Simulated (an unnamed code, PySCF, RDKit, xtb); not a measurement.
**C2H4O3Zr: which of the isomers drawn lies lowest?**

Which of a sample of isomers of C2H4O3Zr is the most stable in the gas at 298.15 K, and what are its properties? The sample is small against all isomers, and the most stable one of this formula need not be in it. One structure proposed beforehand is put among the starts (marked given), to see whether the search confirms or beats it.

The funnel: GFN2-xTB relaxations, single points with a density functional, relaxations at PBE0-D4/def2-SVP, harmonic vibrations (at GFN2-xTB), and a last energy at a higher level. All values are calculated.

1 further run of the same task is left out (set aside as unsound or not needed).

**1. Candidates**

Isomers were drawn by moving bonds and hydrogen atoms under normal valences; this is a sample, not all of them. O–O, O–halogen and N–halogen bonds and N–N–N chains are not drawn. That gives 1 candidate.

```csv
label,SMILES,spin
c504,C#[C][Zr]([OH])([OH])[OH],singlet
```

Candidates are built by distance geometry, with a force field where one applies, in up to four conformers (letters a to d). 6 more come from a given structure, shaken or with two atoms exchanged.

**2. Search with GFN2-xTB**

All 10 starts are relaxed the same way. One of them, c682 (given structure shaken), in full:

start.xyz

```xyz
10
c682
C      1.163052    -2.079392    -1.440451
C      0.778022    -1.205315    -0.427105
O     -1.568941     1.536298    -0.490076
O     -1.702926    -0.301038     1.425939
O      0.842390     1.153025     1.029895
Zr    -0.508530     0.406238    -0.104380
H      1.425918    -3.204680    -2.649786
H     -0.945960     2.644912    -1.136552
H     -2.392859    -0.386836     1.484099
H      0.871038     1.288665     2.253004
```

The run is started by

```
$ xtb start.xyz --gfn 2 --opt --uhf 2
```

Standard output, cut to the lines that bear on the results:

```text
* xtb version 6.7.1
[...]
          :  # basis functions                  34          :
[...]
          :  # electrons                        34          :
[...]
          :  Hamiltonian                  GFN2-xTB          :
[...]
          :  net charge                          0          :
          :  unpaired electrons                  2          :
[...]
   *** convergence criteria satisfied after 30 iterations ***
[...]
   *** GEOMETRY OPTIMIZATION CONVERGED AFTER 96 ITERATIONS ***
[...]
   *** convergence criteria satisfied after 3 iterations ***
[...]
         ::                     SUMMARY                     ::
         :::::::::::::::::::::::::::::::::::::::::::::::::::::
         :: total energy             -19.984554504115 Eh    ::
         :: gradient norm              0.000419850010 Eh/a0 ::
         :: HOMO-LUMO gap              0.461256770474 eV    ::
         ::.................................................::
         :: SCC energy               -20.187878481054 Eh    ::
         :: -> isotropic ES            0.119689154394 Eh    ::
         :: -> anisotropic ES         -0.009586918529 Eh    ::
         :: -> anisotropic XC          0.003137599250 Eh    ::
         :: -> dispersion             -0.004371363929 Eh    ::
         :: repulsion energy           0.203323976939 Eh    ::
         :: add. restraining           0.000000000000 Eh    ::
         :: total charge              -0.000000000355 e     ::
         :::::::::::::::::::::::::::::::::::::::::::::::::::::
[...]
        18        0.9999           -0.2535938              -6.9006 (HOMO)
        19        0.0001           -0.2366430              -6.4394 (LUMO)
[...]
     #   Z          covCN         q      C6AA      α(0)
     1   6          1.920    -0.066    32.901     9.263
     2   6          1.782    -0.068    33.081     9.297
     3   8          1.506    -0.596    25.202     6.770
     4   8          1.505    -0.555    24.235     6.639
     5   8          1.505    -0.595    25.168     6.765
     6  40          3.255     0.834   106.290    24.808
     7   1          0.927     0.122     1.601     1.978
     8   1          0.909     0.303     0.701     1.310
     9   1          0.828     0.315     0.675     1.288
    10   1          1.014     0.307     0.684     1.292
[...]
     #   Z sym  total        # sym  WBO       # sym  WBO       # sym  WBO
 ---------------------------------------------------------------------------
     1   6      3.962 --     2      2.848     7      0.921     6      0.126
     2   6      3.806 --     1      2.848     6      0.625     4      0.160
     3   8      2.034 --     6      0.870     8      0.855     4      0.119
     4   8      2.054 --     9      0.855     6      0.774     2      0.160
                             3      0.119     5      0.102
     5   8      2.011 --     6      0.921    10      0.841     4      0.102
     6  40      3.484 --     5      0.921     3      0.870     4      0.774
                             2      0.625     1      0.126
     7   1      0.972 --     1      0.921
     8   1      0.908 --     3      0.855
     9   1      0.901 --     4      0.855
    10   1      0.905 --     5      0.841
 ---------------------------------------------------------------------------
[...]
molecular dipole:
                 x           y           z       tot (Debye)
 q only:        0.472      -0.688      -0.418
   full:        0.417      -0.330      -0.226       1.468
molecular quadrupole (traceless):
[...]
          | TOTAL ENERGY              -19.984554504115 Eh   |
          | GRADIENT NORM               0.000419850010 Eh/α |
          | HOMO-LUMO GAP               0.461256770474 eV   |
           -------------------------------------------------
[...]
```

**3. The minima found**

10 of the 10 relaxations converged; 3 ended on a minimum already found. 7 distinct structures remain:

```csv
label,start,SMILES after,spin,energy (kcal/mol)
c561,altered,[CH][C]1[O][ZrH]1([OH])[OH] ‡,singlet,0.0
c663,altered,C#[C][Zr]([OH])([OH])[OH],singlet,28.3
c504c,drawn,C#[C][Zr]([OH])([OH])[OH],singlet,29.5
c504d,drawn,C#[C][Zr]([OH])([OH])[OH],singlet,29.7
c144,altered,[OH][C]1[CH][Zr]1([OH])[OH] ‡,singlet,97.7
c796,altered,[CH][C][Zr]([OH])([OH])[OH] ‡,triplet,126.9
c921,altered,[CH][Zr]1([OH])([OH])[CH][O]1 ‡,singlet,146.4
```

‡ marks the bonded skeleton alone, with all bonds drawn single: no Lewis structure was assigned that passes a check against the bond lengths.

GFN2-xTB has no spin polarisation, so it can't rank spin states and is rough for open shells.

**4. Screening with a density functional**

A choice of the minima (the low ones first, few conformers of a pattern, up to a cap) and the lowest that fell apart get a single point at r2SCAN-D4/def2-SVP on the tight-binding geometry, and one at HF/STO-3G for comparison. The lowest singlets are also tried as triplets at the same geometry (label ending in t). Within 30 kcal/mol but not screened, among others: c504d. The first, c663:

input.yaml

```yaml
crystal:
  periodic: [false, false, false]
  atoms:
    - {symbol: C, position_ang: [1.349445, -2.288214, -1.267518]}
    - {symbol: C, position_ang: [0.811725, -1.370920, -0.690021]}
    - {symbol: O, position_ang: [-1.160205, 1.410745, -0.777036]}
    - {symbol: O, position_ang: [-1.338520, -0.281667, 1.724991]}
    - {symbol: O, position_ang: [1.105989, 1.432466, 1.224727]}
    - {symbol: Zr, position_ang: [-0.149371, 0.301711, 0.374031]}
    - {symbol: H, position_ang: [1.817870, -3.091226, -1.774591]}
    - {symbol: H, position_ang: [-0.961163, 2.348114, -0.899875]}
    - {symbol: H, position_ang: [-2.277516, -0.056597, 1.716776]}
    - {symbol: H, position_ang: [1.088237, 1.593164, 2.177325]}
basis:
  gaussian:
    orbitals: def2-SVP
hamiltonian:
  xc: {name: r2SCAN}
  dispersion: d4
scf:
  lower_state_search: "off"
output:
  orbitals: {seedname: orbitals}
```

The run is started by

```
$ dft run input.yaml --threads 2 --pin off --max-ram 5220MiB --events-out events.jsonl --progress --plain --runs-dir runs
```

Standard output, cut to the lines that bear on the results:

```text
Warning: RAYON_NUM_THREADS=2 ignored (pool sized by the plan → 2); use --threads N
Functional definition: r2SCAN
  name "r2SCAN"
[...]
1255 factors; their error is unknown
[...]
mean field -9553.92255966 eV, -351.1001781863 hartree, gradient 1.6e-6 eV, S^2 0.000000; 0 other end points of the search recorded, 0 dependent functions left out
reference -9553.92259210 eV, -351.1001793785 hartree; 26, 26 occupied and 95, 95 virtual orbitals, 1255 factors
Total energy: -9553.97737248 eV, -351.1021925203 hartree
Checks for a lower state left out: stability, starts, cluster_reference, orbital_swaps, neighbouring_geometries, increment
```

Run time: 2.8 s. Hardware: 2 threads of Arm Neoverse V2, shared host.

Relative energies in kcal/mol, each column from its lowest structure that stays in one piece:

```csv
label,SMILES,spin,GFN2-xTB,HF/STO-3G,r2SCAN-D4/def2-SVP
c663,C#[C][Zr]([OH])([OH])[OH],singlet,28.3,0.0,0.0
c504c,C#[C][Zr]([OH])([OH])[OH],singlet,29.5,4.2,2.6
c561,[CH][C]1[O][ZrH]1([OH])[OH] ‡,singlet,0.0,33.8,36.2
c144,[OH][C]1[CH][Zr]1([OH])[OH] ‡,singlet,97.7,43.5,38.9
c663t,C#[C][Zr]([OH])([OH])[OH],triplet,–,–,107.6
c561t,[CH][C]1[O][ZrH]1([OH])[OH] ‡,triplet,–,–,143.6
```

‡ marks the bonded skeleton alone, with all bonds drawn single: no Lewis structure was assigned that passes a check against the bond lengths.

Measured from c663, GFN2-xTB misplaces c561 by 65 kcal/mol against r2SCAN-D4/def2-SVP, so minima dropped on its energies alone could hide the lowest isomer.

**5. Refinement at PBE0-D4/def2-SVP**

3 candidates are relaxed at PBE0-D4/def2-SVP (chosen among the lowest in one piece). The first, c663:

Edit input.yaml of step 4 so:

```diff
@@ -17,7 +17,7 @@
 hamiltonian:
-  xc: {name: r2SCAN}
+  xc: {name: PBE0}
   dispersion: d4
 scf:
-  lower_state_search: "off"
-output:
-  orbitals: {seedname: orbitals}
+  lower_state_search: off
+relax:
+  f_tol: 0.006
```

The run is started by

```
$ dft run input.yaml --threads 2 --pin off --max-ram 5220MiB --events-out events.jsonl --progress --plain --runs-dir runs
```

Standard output, cut to the lines that bear on the results:

```text
Warning: RAYON_NUM_THREADS=2 ignored (pool sized by the plan → 2); use --threads N
[...]
Functional definition: PBE0
  name "PBE0"
[...]
1320 factors; integrals over basis functions are off by at most 2.1e-4 eV
[...]
mean field -9548.02999982 eV, -350.8836306061 hartree, gradient 5.1e-6 eV, S^2 0.000000; 0 other end points of the search recorded, 0 dependent functions left out
[...]
reference -9548.03006480 eV, -350.8836329940 hartree; 26, 26 occupied and 95, 95 virtual orbitals, 1320 factors
relax step   1: F+E_penalty+E_count = -9548.21534588 eV  Δ(F+E_penalty+E_count) = +0.000e0 eV  max|allowed force component| = 1.215e0 eV/Å  Δτ_max = 0.0000 Å  (16 SCF iters, accepted)
[...]
relax step   3: F+E_penalty+E_count = -9548.47413132 eV  Δ(F+E_penalty+E_count) = -5.081e-2 eV  max|allowed force component| = 3.487e-1 eV/Å  Δτ_max = 0.0926 Å  (22 SCF iters, accepted)
[...]
Atom 1 at     0.758441    -1.266846    -0.620788 Å, force     0.000396    -0.000719    -0.000470 eV/Å
Atom 2 at    -0.857286     1.644105    -0.875050 Å, force     0.000361    -0.000003     0.000819 eV/Å
Atom 3 at    -1.649706    -0.304610     1.481878 Å, force     0.000312     0.000843    -0.000351 eV/Å
Atom 4 at     1.109178     1.233166     1.563365 Å, force    -0.000871    -0.000020     0.000043 eV/Å
Atom 5 at    -0.212391     0.417579     0.444956 Å, force     0.001332    -0.002379    -0.001521 eV/Å
Atom 6 at     1.768284    -3.016826    -1.726281 Å, force    -0.000321     0.000331     0.000062 eV/Å
Atom 7 at    -1.218303     2.324525    -1.440464 Å, force    -0.000209     0.000321    -0.000595 eV/Å
Atom 8 at    -2.389766    -0.550591     2.033961 Å, force    -0.000340    -0.000326     0.000766 eV/Å
Atom 9 at     1.681844     1.715826     2.156729 Å, force     0.000179     0.000625     0.000490 eV/Å
Dipole moment:    -0.242890     0.421776     0.266950 e Å
Checks for a lower state left out: stability, starts, cluster_reference, orbital_swaps, neighbouring_geometries, increment
```

Run time: 29 s. Hardware: 2 threads of Arm Neoverse V2, shared host.

Energy change by step (eV): 0.0000, -0.2080, -0.2588, -0.3061, -0.3509, -0.4290, -0.4358, -0.4374, -0.4375.

After the run. Bond lengths: C1–C2 1.226 Å, C2–Zr6 2.217 Å, O3–Zr6 1.914 Å, O4–Zr6 1.914 Å, O5–Zr6 1.914 Å, C1–H7 1.077 Å, O3–H8 0.956 Å, O4–H9 0.956 Å, O5–H10 0.956 Å. Some angles: C1–C2–Zr6 179.9°, C2–Zr6–O3 107.6°, C2–Zr6–O4 107.6°, C2–Zr6–O5 107.6°, O3–Zr6–O4 111.3°, O3–Zr6–O5 111.3°, O4–Zr6–O5 111.3°, C2–C1–H7 180.0°, Zr6–O3–H8 172.7°, Zr6–O4–H9 172.7°.

**6. After refinement**

```csv
label,spin,r2SCAN-D4/def2-SVP (kcal/mol),"PBE0-D4/def2-SVP, relaxed (kcal/mol)",time,note
c504c,singlet,2.6,0.0,35 s,same minimum as c663
c663,singlet,0.0,0.0,29 s,
c561,singlet,36.2,26.1,78 s,rearranged to [CH][C][O][ZrH]([OH])[OH] ‡
```

‡ marks the bonded skeleton alone, with all bonds drawn single: no Lewis structure was assigned that passes a check against the bond lengths.

c504c: Bond lengths: C1–C2 1.226 Å, C2–Zr6 2.217 Å, O3–Zr6 1.914 Å, O4–Zr6 1.914 Å, O5–Zr6 1.914 Å, C1–H7 1.077 Å, O3–H8 0.956 Å, O4–H9 0.956 Å, O5–H10 0.956 Å. Some angles: C1–C2–Zr6 179.9°, C2–Zr6–O3 107.6°, C2–Zr6–O4 107.6°, C2–Zr6–O5 107.7°, O3–Zr6–O4 111.2°, O3–Zr6–O5 111.2°, O4–Zr6–O5 111.2°, C2–C1–H7 180.0°, Zr6–O3–H8 172.7°, Zr6–O4–H9 172.6°.

c663: Bond lengths: C1–C2 1.226 Å, C2–Zr6 2.217 Å, O3–Zr6 1.914 Å, O4–Zr6 1.914 Å, O5–Zr6 1.914 Å, C1–H7 1.077 Å, O3–H8 0.956 Å, O4–H9 0.956 Å, O5–H10 0.956 Å. Some angles: C1–C2–Zr6 179.9°, C2–Zr6–O3 107.6°, C2–Zr6–O4 107.6°, C2–Zr6–O5 107.6°, O3–Zr6–O4 111.3°, O3–Zr6–O5 111.3°, O4–Zr6–O5 111.3°, C2–C1–H7 180.0°, Zr6–O3–H8 172.7°, Zr6–O4–H9 172.7°.

c561: Bond lengths: C1–C2 1.213 Å, C2–O3 1.273 Å, O3–Zr6 1.976 Å, O4–Zr6 1.903 Å, O5–Zr6 1.903 Å, C1–H7 1.072 Å, Zr6–H8 1.853 Å, O4–H9 0.957 Å, O5–H10 0.957 Å. Some angles: C1–C2–O3 179.9°, C2–O3–Zr6 170.8°, O3–Zr6–O4 113.2°, O3–Zr6–O5 113.2°, O4–Zr6–O5 113.7°, C2–C1–H7 179.6°, O3–Zr6–H8 106.0°, O4–Zr6–H8 104.8°, O5–Zr6–H8 104.9°, Zr6–O4–H9 171.4°.

**7. Vibrations and thermal terms**

The lowest few in one piece go on as finalists. In this search the thermal terms come from GFN2-xTB at its own nearest minimum. The first, c663:

start.xyz

```xyz
10
c663
C      1.296196    -2.198751    -1.209498
C      0.758441    -1.266846    -0.620788
O     -0.857286     1.644105    -0.875050
O     -1.649706    -0.304610     1.481878
O      1.109178     1.233166     1.563365
Zr    -0.212391     0.417579     0.444956
H      1.768284    -3.016826    -1.726281
H     -1.218303     2.324525    -1.440464
H     -2.389766    -0.550591     2.033961
H      1.681844     1.715826     2.156729
```

The run is started by

```
$ xtb start.xyz --gfn 2 --ohess tight
```

Standard output, cut to the lines that bear on the results:

```text
* xtb version 6.7.1
[...]
          :  # basis functions                  34          :
[...]
          :  # electrons                        34          :
[...]
          :  Hamiltonian                  GFN2-xTB          :
[...]
          :  net charge                          0          :
          :  unpaired electrons                  0          :
[...]
   *** convergence criteria satisfied after 12 iterations ***
[...]
   *** GEOMETRY OPTIMIZATION CONVERGED AFTER 33 ITERATIONS ***
[...]
   *** convergence criteria satisfied after 3 iterations ***
[...]
         ::                     SUMMARY                     ::
         :::::::::::::::::::::::::::::::::::::::::::::::::::::
         :: total energy             -20.141726709564 Eh    ::
         :: gradient norm              0.000552118498 Eh/a0 ::
         :: HOMO-LUMO gap              4.098029896609 eV    ::
         ::.................................................::
         :: SCC energy               -20.357030362892 Eh    ::
         :: -> isotropic ES            0.136645780561 Eh    ::
         :: -> anisotropic ES         -0.004880184444 Eh    ::
         :: -> anisotropic XC          0.003633960227 Eh    ::
         :: -> dispersion             -0.004543897802 Eh    ::
         :: repulsion energy           0.215303653327 Eh    ::
         :: add. restraining           0.000000000000 Eh    ::
         :: total charge              -0.000000000000 e     ::
         :::::::::::::::::::::::::::::::::::::::::::::::::::::
[...]
        17        2.0000           -0.3969850             -10.8025 (HOMO)
        18                         -0.2463851              -6.7045 (LUMO)
[...]
molecular dipole:
                 x           y           z       tot (Debye)
 q only:       -0.145       0.234       0.149
   full:       -0.354       0.591       0.374       1.993
molecular quadrupole (traceless):
[...]
          | TOTAL ENERGY              -20.141726709571 Eh   |
          | TOTAL ENTHALPY            -20.078918493668 Eh   |
          | TOTAL FREE ENERGY         -20.127193171744 Eh   |
          | GRADIENT NORM               0.000552113719 Eh/α |
[...]
```

**8. Zero-point energy and free-energy terms**

As xtb prints them, at 298.15 K, with its own treatment of low modes:

```csv
label,SMILES,spin,lowest mode (cm⁻¹),zero-point (kcal/mol),G − E (kcal/mol)
c663,[CH][C][Zr]([OH])([OH])[OH] ‡,singlet,65,31.7,9.1
c561,[CH][C][O][ZrH]([OH])[OH] ‡,singlet,61,30.3,7.8
```

‡ marks the bonded skeleton alone, with all bonds drawn single: no Lewis structure was assigned that passes a check against the bond lengths.

**9. Energies at the top level**

Single points at CCSD(T)/def2-SVP + MP2/def2-TZVPP - MP2/def2-SVP on the refined geometries decide the order.

c663, CCSD(T)/def2-SVP:

input.yaml

```yaml
crystal:
  periodic: [false, false, false]
  atoms:
    - {symbol: C, position_ang: [1.296196, -2.198751, -1.209498]}
    - {symbol: C, position_ang: [0.758441, -1.266846, -0.620788]}
    - {symbol: O, position_ang: [-0.857286, 1.644105, -0.875050]}
    - {symbol: O, position_ang: [-1.649706, -0.304610, 1.481878]}
    - {symbol: O, position_ang: [1.109178, 1.233166, 1.563365]}
    - {symbol: Zr, position_ang: [-0.212391, 0.417579, 0.444956]}
    - {symbol: H, position_ang: [1.768284, -3.016826, -1.726281]}
    - {symbol: H, position_ang: [-1.218303, 2.324525, -1.440464]}
    - {symbol: H, position_ang: [-2.389766, -0.550591, 2.033961]}
    - {symbol: H, position_ang: [1.681844, 1.715826, 2.156729]}
basis:
  gaussian: {orbitals: def2-SVP}
correlation: {method: ccsd_t, frozen_orbitals: {C: 1, Zr: 0, O: 1, H: 0}}
```

The run is started by

```
$ dft run input.yaml --threads 2 --pin off --max-ram 5220MiB --events-out events.jsonl --progress --plain --runs-dir runs
```

Standard output, cut to the lines that bear on the results:

```text
Warning: RAYON_NUM_THREADS=2 ignored (pool sized by the plan → 2); use --threads N
Functional definition: HF
  name "HF"
[...]
1216 factors; integrals over basis functions are off by at most 1.0e-3 eV
[...]
mean field -9499.42568036 eV, -349.0974548114 hartree, gradient 1.8e-6 eV, S^2 0.000000; 0 other end points of the search recorded, 0 dependent functions left out
5 core orbitals not correlated: weight in the atoms' cores, before any rotation towards them, 1.000 or more for the frozen orbitals, at most 0.000 for the correlated occupied ones
reference -9499.42568036 eV, -349.0974548114 hartree; 21, 21 occupied and 95, 95 virtual orbitals, 1216 factors
second order -28.92284314 eV of doubles, -0.00000000 eV of singles
cycle   1  -28.33849201 eV  change    5.8e-1 eV  update   1.7e-1
[...]
cycle  10  -29.39281996 eV  change   -2.1e-5 eV  update   1.6e-5
perturbative correction -1.00274402 eV, -0.0368501632 hartree
Total energy: -9529.82124435 eV, -350.2144711849 hartree
```

Wall time 39 s (2 threads of Arm Neoverse V2, shared host); peak memory 0.86 GiB.

**10. c663 at MP2/def2-TZVPP**

input.yaml

```yaml
crystal:
  periodic: [false, false, false]
  atoms:
    - symbol: C
      position_ang: [1.296196, -2.198751, -1.209498]
    - symbol: C
      position_ang: [0.758441, -1.266846, -0.620788]
    - symbol: O
      position_ang: [-0.857286, 1.644105, -0.875050]
    - symbol: O
      position_ang: [-1.649706, -0.304610, 1.481878]
    - symbol: O
      position_ang: [1.109178, 1.233166, 1.563365]
    - symbol: Zr
      position_ang: [-0.212391, 0.417579, 0.444956]
    - symbol: H
      position_ang: [1.768284, -3.016826, -1.726281]
    - symbol: H
      position_ang: [-1.218303, 2.324525, -1.440464]
    - symbol: H
      position_ang: [-2.389766, -0.550591, 2.033961]
    - symbol: H
      position_ang: [1.681844, 1.715826, 2.156729]
basis:
  gaussian:
    orbitals: def2-TZVPP
correlation:
  method: mp2
  frozen_orbitals: {C: 1, Zr: 0, O: 1, H: 0}
```

The run is started by

```
$ dft run input.yaml --threads 2 --pin off --max-ram 5220MiB --events-out events.jsonl --progress --plain --runs-dir runs
```

Standard output:

```text
Warning: RAYON_NUM_THREADS=2 ignored (pool sized by the plan → 2); use --threads N
[... 2 set-up lines as earlier in the session ...]
  exchange = exact_x
  correlation = 0
1691 factors; integrals over basis functions are off by at most 6.8e-4 eV
mean field evaluation 1: about -9500.3693 eV, gradient 7.3e1 eV
mean field evaluation 2: about -9500.6426 eV, gradient 7.3e1 eV
mean field evaluation 4: about -9509.8073 eV, gradient 4.5e0 eV
mean field evaluation 8: about -9509.9033 eV, gradient 5.8e-1 eV
mean field evaluation 16: about -9509.9045 eV, gradient 1.7e-6 eV
mean field -9509.90448283 eV, -349.4825436993 hartree, gradient 1.7e-6 eV, S^2 0.000000; 0 other end points of the search recorded, 0 dependent functions left out
5 core orbitals not correlated: weight in the atoms' cores, before any rotation towards them, 1.000 or more for the frozen orbitals, at most 0.000 for the correlated occupied ones
reference -9509.90448283 eV, -349.4825436993 hartree; 21, 21 occupied and 241, 241 virtual orbitals, 1691 factors
second order -37.41320899 eV of doubles, -0.00000000 eV of singles
Total energy: -9547.31769182 eV, -350.8574537699 hartree
```

Run time: 8.7 s. Hardware: 2 threads of Arm Neoverse V2, shared host; peak memory 0.66 GiB.

(Part 1 of 2 ends here.)
